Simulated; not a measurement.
# K on a KBr(100) slab cut from the Fm-3m phase: an adsorbate moved over the surface

Computed with an electronic-structure code (DFT PBE, scalar-relativistic, plane waves, PAW, unless a step's input says otherwise).

**1. The starting structure**

It takes space group Fm-3m (No. 225, cubic). The conventional cell has a = 6.585 Å, b = 6.585 Å, c = 6.585 Å, α = 90.00°, β = 90.00°, γ = 90.00°. K (site symmetry m-3m) is surrounded by 6 Br at 3.29 Å. Br (site symmetry m-3m) has 6 K at 3.29 Å as nearest neighbours.

As a file:

```
CELL_PARAMETERS angstrom
0.00000 3.29250 3.29250
3.29250 0.00000 3.29250
3.29250 3.29250 0.00000
ATOMIC_POSITIONS crystal
K 0.00000 0.00000 0.00000
Br 0.50000 0.50000 0.50000
```

The structure comes from the Crystallography Open Database.

**6. Setting up the map**

Atoms count from 1 in the order of the input.

K is moved over the surface cell; relaxed at each place: the height of the adsorbate's atoms; substrate rigid; the origin of the map has the adsorbate above Br4.

The axes are (1) position of K5 along the first surface vector, from above Br4: 10 values from 0.0 to 0.9, periodic; (2) position of K5 along the second surface vector, from above Br4: 10 values from 0.0 to 0.9, periodic.

Relaxed at each point: the height of the adsorbate's atoms; substrate rigid. Points are written as (first, second).

The two vectors of the plane (Å): (4.737, 0.000, 0.000); (0.000, 4.737, 0.000).

(The set-up runs are not shown.)

**7. Point (2/10, 2/10) of the map's two axes**

Contents of input.yaml:

```yaml
crystal:
  lattice:
    - [4.7373024294, 0.0, 0.0]
    - [0.0, 4.7373024294, 0.0]
    - [0.0, 0.0, 18.8413806728]
  atoms:
    - { symbol: K, position: [0.5, 0.5, 0.2122986669] }
    - { symbol: Br, position: [0.0, 0.0, 0.2122986669] }
    - { symbol: K, position: [0.0, 0.0, 0.3863230368] }
    - { symbol: Br, position: [0.5, 0.5, 0.3896413326] }
    - { symbol: K, position: [0.7, 0.7, 0.593574732], spin: 1.0 }
basis:
  ecutwfc: 420
kpoints:
  mp_grid: { grid: [6, 6, 1] }
hamiltonian:
  xc: pbe
scf:
  occupations: { method: gaussian, width: 0.05 }
output:
  forces: true
  eigenvalues: true
  populations: true
magnetization:
  spin_polarized: true
relax:
  adjacent_minimum: "off"
  f_tol: 0.025
  max_steps: 16
  constraints: [{ sites: [0, 1, 2, 3] }, { sites: [4], fix: xy }]
efield:
  axis: 3
  dipole_correction: true
  ramp_width: 0.04
```

Run with:

```bash
> dft run input.yaml --threads 4 --pin off --max-ram 12288MiB --backend cpu --events-out ev --progress --plain --runs-dir out
```

**Question.** How long does this run take on 4 threads of Intel Xeon Platinum 8488C (Sapphire Rapids), shared host, and how much memory does it need?

About 12 s, with a peak of 0.85 GiB.
